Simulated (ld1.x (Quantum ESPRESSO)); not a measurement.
# Pseudopotential generation for Pt: PAW, PBE

Task: generate the file, and judge it by its errors in other configurations, its logarithmic derivatives, its ghosts and its cutoff.

Method: ld1.x (Quantum ESPRESSO) 7.5, PBE, scalar-relativistic.

### Step 1. The design

Typed settings, in words:

| Item | Value |
| --- | --- |
| element | platinum (Pt, Z = 78) |
| type | PAW |
| frozen core | [Kr] 4d10 |
| valence charge | 32 |
| reference configuration | 4f14 5s2 5p6 5d9 6s1 6p0 |
| partial waves | 5s (bound): rcut 1.55, rcutus 1.85 bohr; 6s (bound): rcut 1.55, rcutus 1.85 bohr; 5p (bound): rcut 1.60, rcutus 1.85 bohr; 6p (bound, empty): rcut 1.60, rcutus 1.85 bohr; 5d (bound): rcut 1.60, rcutus 2.25 bohr; 5d channel at 1.4 Ry: rcut 1.60, rcutus 2.25 bohr; 4f (bound): rcut 0.75, rcutus 1.00 bohr; 4f channel at -1.55 Ry: rcut 0.75, rcutus 1.00 bohr |
| local potential | all-electron potential smoothed inside 1.35 bohr (lloc = -2) |
| core correction | Bessel-smoothed model core, default radius (core density twice the valence density) |
| augmentation charge | BG, radius 0.75 bohr |

### Step 2. Generating the potential

Pt.in reads:

```
 &input
   title='Pt', zed=78., rel=1, dft='PBE', iswitch=3,
   config='[Xe] 4f14 5d9 6s1 6p0',
   nld=4, rlderiv=2.45, eminld=-9.0, emaxld=5.0, deld=0.04
 /
 &inputp
   pseudotype=3, lpaw=.true., tm=.true., lloc=-2, rcloc=1.35,
   nlcc=.true., new_core_ps=.true.,
   which_augfun='BG', rmatch_augfun=0.75,
   file_pseudopw='Pt.UPF', file_wfcaegen='ae.wfc', file_wfcncgen='nc.wfc', file_beta='beta', file_chi='chi', file_wfcusgen='us.wfc'
 /
8
5S  1  0   2.00   0.00  1.55  1.85  0.0
6S  2  0   1.00   0.00  1.55  1.85  0.0
5P  2  1   6.00   0.00  1.60  1.85  0.0
6P  3  1   0.00   0.00  1.60  1.85  0.0
5D  3  2   9.00   0.00  1.60  2.25  0.0
5D  3  2   0.00   1.40  1.60  2.25  0.0
4F  4  3  14.00   0.00  0.75  1.00  0.0
4F  4  3   0.00  -1.55  0.75  1.00  0.0
 &test
   configts(1)='4f14 5s2 5p6 5d9 6s1 6p0'
 /
```

On the command line:

```
$ ld1.x < Pt.in > Pt.out
```

Output in Pt.out (without the banner and most projector matrices):

```text
     Program LD1 v.7.5
     --------------------------- All-electron run ----------------------------

     Pt
     scalar relativistic calculation

     atomic number is 78.00
     dft =PBE   lsd =0 sic =0 latt =0  beta=0.20 tr2=1.0E-14
     Exchange-correlation= PBE
                           (   1   4   3   4   0   0   0)
     mesh =1277 r(mesh) =  98.81913 a.u. xmin = -7.00 dx = 0.01250
     1 Ry =  13.60569312 eV, c = 137.03599908

     n l     nl                  e(Ry)          e(Ha)          e(eV)
     1 0     1S 1( 2.00)     -5765.1789     -2882.5894    -78439.2542
     2 0     2S 1( 2.00)     -1012.7710      -506.3855    -13779.4512
     2 1     2P 1( 6.00)      -877.5779      -438.7889    -11940.0552
     3 0     3S 1( 2.00)      -237.8928      -118.9464     -3236.6959
     3 1     3P 1( 6.00)      -198.5305       -99.2653     -2701.1453
     4 0     4S 1( 2.00)       -51.1201       -25.5601      -695.5248
     4 1     4P 1( 6.00)       -38.2145       -19.1072      -519.9347
     3 2     3D 1(10.00)      -155.8883       -77.9441     -2120.9682
     5 0     5S 1( 2.00)        -7.4835        -3.7418      -101.8186
     5 1     5P 1( 6.00)        -4.1173        -2.0586       -56.0182
     4 2     4D 1(10.00)       -22.5518       -11.2759      -306.8335
     4 3     4F 1(14.00)        -5.1506        -2.5753       -70.0775
     5 2     5D 1( 9.00)        -0.4514        -0.2257        -6.1410
     6 0     6S 1( 1.00)        -0.4159        -0.2080        -5.6590
     6 1     6P 1( 0.00)        -0.0618        -0.0309        -0.8404

     final scf error:  8.4E-15 reached in  33 iterations

     Etot =  -36827.040744 Ry,  -18413.520372 Ha, -501057.414987 eV

     Ekin =   41083.472486 Ry,   20541.736243 Ha,  558969.119073 eV
     Encl =  -91527.342179 Ry,  -45763.671089 Ha,-1245292.930048 eV
     Eh   =   14325.193858 Ry,    7162.596929 Ha,  194904.191556 eV
     Exc  =    -708.364909 Ry,    -354.182454 Ha,   -9637.795568 eV

     normalization and overlap integrals

     s(1S/1S) =  1.000000  <r> =   0.0171  <r2> =    0.0004  r(max) =   0.0106
     s(2S/2S) =  1.000000  <r> =   0.0723  <r2> =    0.0062  r(max) =   0.0612
     s(2P/2P) =  1.000000  <r> =   0.0652  <r2> =    0.0052  r(max) =   0.0507
     s(3S/3S) =  1.000000  <r> =   0.1871  <r2> =    0.0400  r(max) =   0.1726
     s(3P/3P) =  1.000000  <r> =   0.1882  <r2> =    0.0411  r(max) =   0.1726
     s(4S/4S) =  1.000000  <r> =   0.4150  <r2> =    0.1944  r(max) =   0.3890
     s(4P/4P) =  1.000000  <r> =   0.4419  <r2> =    0.2219  r(max) =   0.4089
     s(3D/3D) =  1.000000  <r> =   0.1704  <r2> =    0.0340  r(max) =   0.1396
     s(5S/5S) =  1.000000  <r> =   0.9525  <r2> =    1.0184  r(max) =   0.8657
     s(5P/5P) =  1.000000  <r> =   1.1047  <r2> =    1.3824  r(max) =   0.9810
     s(4D/4D) =  1.000000  <r> =   0.4682  <r2> =    0.2534  r(max) =   0.4193
     s(4F/4F) =  1.000000  <r> =   0.5162  <r2> =    0.3247  r(max) =   0.3842
     s(5D/5D) =  1.000000  <r> =   1.6991  <r2> =    3.5189  r(max) =   1.2596
     s(6S/6S) =  1.000000  <r> =   2.9330  <r2> =    9.9362  r(max) =   2.3828
     s(6P/6P) =  1.000000  <r> =   5.0579  <r2> =   31.0052  r(max) =   3.6906

     ------------------------ End of All-electron run ------------------------

     --------------------- Generating PAW atomic setup --------------------

      Generating local potential from pseudized AE potential:
      Matching radius rcloc =   1.3500
      Enforcing V''(0)=0 (lloc=-2)

      Local pseudo, rcloc= 1.341 Estimated cut-off energy=    17.87 Ry

      Computing core charge for nlcc:

       r > 0.28 : true rho core
      Core charge pseudized with two Bessel functions
      Integrated core pseudo-charge :  32.82
      Wfc-us  5S rcutus= 1.856  Estimated cut-off energy=    16.94 Ry
      Wfc-us  6S rcutus= 1.856  Estimated cut-off energy=    34.37 Ry
      Wfc-us  5P rcutus= 1.856  Estimated cut-off energy=    25.22 Ry
      Wfc-us  6P rcutus= 1.856  Estimated cut-off energy=    46.77 Ry
      Wfc-us  5D rcutus= 2.267  Estimated cut-off energy=    22.86 Ry
      Wfc-us  5D rcutus= 2.267  Estimated cut-off energy=    40.68 Ry
      Wfc-us  4F rcutus= 0.993  Estimated cut-off energy=   165.26 Ry
      Wfc-us  4F rcutus= 0.993  Estimated cut-off energy=   270.78 Ry

     Required augmentation: BG   radius:    0.750000
     Message from routine us2paw:
     WARNING: using Bloechl style augmentation functions is not a good idea, as analytical overlap are not implemented in pwscf: use BESSEL or GAUSS instead.
     Message from routine us2paw:
     WARNING: using Bloechl style augmentation functions is not a good idea, as analytical overlap are not implemented in pwscf: use BESSEL or GAUSS instead.
     Message from routine us2paw:
     WARNING: using Bloechl style augmentation functions is not a good idea, as analytical overlap are not implemented in pwscf: use BESSEL or GAUSS instead.
     Message from routine us2paw:
     WARNING: using Bloechl style augmentation functions is not a good idea, as analytical overlap are not implemented in pwscf: use BESSEL or GAUSS instead.
     [... 1 repeated line left out ...]
     WARNING: using Bloechl style augmentation functions is not a good idea, as analytical overlap are not implemented in pwscf: use BESSEL or GAUSS instead.
     [... 1 repeated line left out ...]
     WARNING: using Bloechl style augmentation functions is not a good idea, as analytical overlap are not implemented in pwscf: use BESSEL or GAUSS instead.
     [... 1 repeated line left out ...]
     WARNING: using Bloechl style augmentation functions is not a good idea, as analytical overlap are not implemented in pwscf: use BESSEL or GAUSS instead.
     [... 1 repeated line left out ...]
     WARNING: using Bloechl style augmentation functions is not a good idea, as analytical overlap are not implemented in pwscf: use BESSEL or GAUSS instead.
     [... 1 repeated line left out ...]
     WARNING: using Bloechl style augmentation functions is not a good idea, as analytical overlap are not implemented in pwscf: use BESSEL or GAUSS instead.
     [... 1 repeated line left out ...]
     WARNING: using Bloechl style augmentation functions is not a good idea, as analytical overlap are not implemented in pwscf: use BESSEL or GAUSS instead.
     [... 1 repeated line left out ...]
     WARNING: using Bloechl style augmentation functions is not a good idea, as analytical overlap are not implemented in pwscf: use BESSEL or GAUSS instead.
     [... 1 repeated line left out ...]
     WARNING: using Bloechl style augmentation functions is not a good idea, as analytical overlap are not implemented in pwscf: use BESSEL or GAUSS instead.
     [... 1 repeated line left out ...]
     WARNING: using Bloechl style augmentation functions is not a good idea, as analytical overlap are not implemented in pwscf: use BESSEL or GAUSS instead.
     [... 1 repeated line left out ...]
     WARNING: using Bloechl style augmentation functions is not a good idea, as analytical overlap are not implemented in pwscf: use BESSEL or GAUSS instead.
     [... 1 repeated line left out ...]
     WARNING: using Bloechl style augmentation functions is not a good idea, as analytical overlap are not implemented in pwscf: use BESSEL or GAUSS instead.
     [... 1 repeated line left out ...]
     WARNING: using Bloechl style augmentation functions is not a good idea, as analytical overlap are not implemented in pwscf: use BESSEL or GAUSS instead.
     [... 1 repeated line left out ...]
     WARNING: using Bloechl style augmentation functions is not a good idea, as analytical overlap are not implemented in pwscf: use BESSEL or GAUSS instead.
     [... 1 repeated line left out ...]
     WARNING: using Bloechl style augmentation functions is not a good idea, as analytical overlap are not implemented in pwscf: use BESSEL or GAUSS instead.
     [... 1 repeated line left out ...]
     WARNING: using Bloechl style augmentation functions is not a good idea, as analytical overlap are not implemented in pwscf: use BESSEL or GAUSS instead.
     [... 1 repeated line left out ...]
     WARNING: using Bloechl style augmentation functions is not a good idea, as analytical overlap are not implemented in pwscf: use BESSEL or GAUSS instead.
     [... 1 repeated line left out ...]
     WARNING: using Bloechl style augmentation functions is not a good idea, as analytical overlap are not implemented in pwscf: use BESSEL or GAUSS instead.
     [... 1 repeated line left out ...]
     WARNING: using Bloechl style augmentation functions is not a good idea, as analytical overlap are not implemented in pwscf: use BESSEL or GAUSS instead.
     [... 1 repeated line left out ...]
     WARNING: using Bloechl style augmentation functions is not a good idea, as analytical overlap are not implemented in pwscf: use BESSEL or GAUSS instead.
     [... 1 repeated line left out ...]
     WARNING: using Bloechl style augmentation functions is not a good idea, as analytical overlap are not implemented in pwscf: use BESSEL or GAUSS instead.
     [... 1 repeated line left out ...]
     WARNING: using Bloechl style augmentation functions is not a good idea, as analytical overlap are not implemented in pwscf: use BESSEL or GAUSS instead.
     [... 1 repeated line left out ...]
     WARNING: using Bloechl style augmentation functions is not a good idea, as analytical overlap are not implemented in pwscf: use BESSEL or GAUSS instead.
     [... 1 repeated line left out ...]
     WARNING: using Bloechl style augmentation functions is not a good idea, as analytical overlap are not implemented in pwscf: use BESSEL or GAUSS instead.
     [... 1 repeated line left out ...]
     WARNING: using Bloechl style augmentation functions is not a good idea, as analytical overlap are not implemented in pwscf: use BESSEL or GAUSS instead.
     [... 1 repeated line left out ...]
     WARNING: using Bloechl style augmentation functions is not a good idea, as analytical overlap are not implemented in pwscf: use BESSEL or GAUSS instead.
     Gaussians generated with zeta:    58.777778

     Estimated PAW energy =-1674.342094 Ryd

     The PAW screened D coefficients
     1.75212     5.01238     0.00000     0.00000     0.00000     0.00000
     0.00000     0.00000
     5.01238     3.55733     0.00000     0.00000     0.00000     0.00000
     0.00000     0.00000
     0.00000     0.00000    -0.59393     0.85786     0.00000     0.00000
     0.00000     0.00000
     0.00000     0.00000     0.85786     0.21830     0.00000     0.00000
     0.00000     0.00000
     0.00000     0.00000     0.00000     0.00000    -0.27073     0.33056
     0.00000     0.00000
     0.00000     0.00000     0.00000     0.00000     0.33056    -0.40499
     0.00000     0.00000
     0.00000     0.00000     0.00000     0.00000     0.00000     0.00000
   -11.09813   -10.05903
     0.00000     0.00000     0.00000     0.00000     0.00000     0.00000
   -10.05903   -21.20950

     The PAW descreened D coefficients (US)
     6.48737   -43.90535     0.00000     0.00000     0.00000     0.00000
     0.00000     0.00000
   -43.90535   -43.75044     0.00000     0.00000     0.00000     0.00000
     0.00000     0.00000
     0.00000     0.00000    24.37985   -16.20776     0.00000     0.00000
     0.00000     0.00000
     0.00000     0.00000   -16.20776   -11.37980     0.00000     0.00000
     0.00000     0.00000
     0.00000     0.00000     0.00000     0.00000    36.82837    -6.70248
     0.00000     0.00000
     0.00000     0.00000     0.00000     0.00000    -6.70248   -48.12163
     0.00000     0.00000
     0.00000     0.00000     0.00000     0.00000     0.00000     0.00000
    69.56215    16.09331
     0.00000     0.00000     0.00000     0.00000     0.00000     0.00000
    16.09331   -31.04375

     ------------------- End of pseudopotential generation -------------------

     [... the all-electron block is printed once more ...]


     Computing logarithmic derivative in   2.45852
     Computing logarithmic derivative in   2.45852
     Computing the partial wave expansion
     R is outside the sphere for l=    0 j= 0.00
     R is outside the sphere for l=    0 j= 0.00
     R is outside the sphere for l=    1 j= 0.00
     R is outside the sphere for l=    1 j= 0.00
     R is outside the sphere for l=    2 j= 0.00
     R is outside the sphere for l=    2 j= 0.00
     R is outside the sphere for l=    3 j= 0.00
     R is outside the sphere for l=    3 j= 0.00

     ---------------------- Testing the pseudopotential ----------------------

     Pt
     scalar relativistic calculation

     atomic number is 78.00   valence charge is 32.00
     dft = SLA  PW   PBX  PBC   lsd =0 sic =0 latt =0  beta=0.20 tr2=1.0E-14
     mesh =1277 r(mesh) =  98.81913 xmin = -7.00 dx = 0.01250

     n l     nl             e AE (Ry)        e PS (Ry)    De AE-PS (Ry)
     4 3     4F   1(14.00)       -5.15060       -5.15066        0.00006
     1 0     5S   1( 2.00)       -7.48353       -7.48353        0.00000
     2 1     5P   1( 6.00)       -4.11726       -4.11727        0.00001
     3 2     5D   1( 9.00)       -0.45135       -0.45136        0.00001
     2 0     6S   1( 1.00)       -0.41593       -0.41591       -0.00002
     3 1     6P   1( 0.00)       -0.06177       -0.06176       -0.00001

     eps = 2.6E-15  iter = 19

     Etot =  -36827.040744 Ry,  -18413.520372 Ha, -501057.414987 eV
     Etotps = -1674.342105 Ry,    -837.171052 Ha,  -22780.584862 eV

     Ekin =    1738.032991 Ry,     869.016495 Ha,   23647.143512 eV
     Encl =   -3679.594000 Ry,   -1839.797000 Ha,  -50063.426781 eV
     Ehrt =     975.583672 Ry,     487.791836 Ha,   13273.492055 eV
     Ecxc =    -708.364768 Ry,    -354.182384 Ha,   -9637.793649 eV
     (Ecc =    -217.970826 Ry,    -108.985413 Ha,   -2965.644172 eV)

     ---------------------- End of pseudopotential test ----------------------
```

It took 3.3 s on 1 thread of Neoverse-V2, shared host. This counts the later configuration tests of the new file too.

All-electron and pseudo partial waves u(r) = r·R(r), from the program's wave files:

```
r (bohr)    6s AE    6s PS
   0.113   0.1076   0.3000
   0.225  -0.0454   0.5635
   0.338  -0.1915   0.7660
   0.450  -0.0470   0.8845
   0.563   0.1559   0.9134
   0.675   0.2786   0.8566
   0.788   0.3006   0.7279
   0.900   0.2449   0.5517
   1.013   0.1418   0.3497
   1.125   0.0192   0.1484
   1.238  -0.1071  -0.0373
   1.350  -0.2241  -0.1934
   1.463  -0.3285  -0.3193
   1.575  -0.4160  -0.4151
   1.688  -0.4881  -0.4885
   1.800  -0.5445  -0.5445
   1.913  -0.5876  -0.5876
   2.025  -0.6184  -0.6184
   2.138  -0.6390  -0.6390
   2.250  -0.6506  -0.6506
   2.363  -0.6549  -0.6549
   2.475  -0.6531  -0.6531
   2.588  -0.6462  -0.6462
   2.700  -0.6353  -0.6353
   2.813  -0.6210  -0.6210
   2.925  -0.6044  -0.6044
```

[end of part 1 of 2]
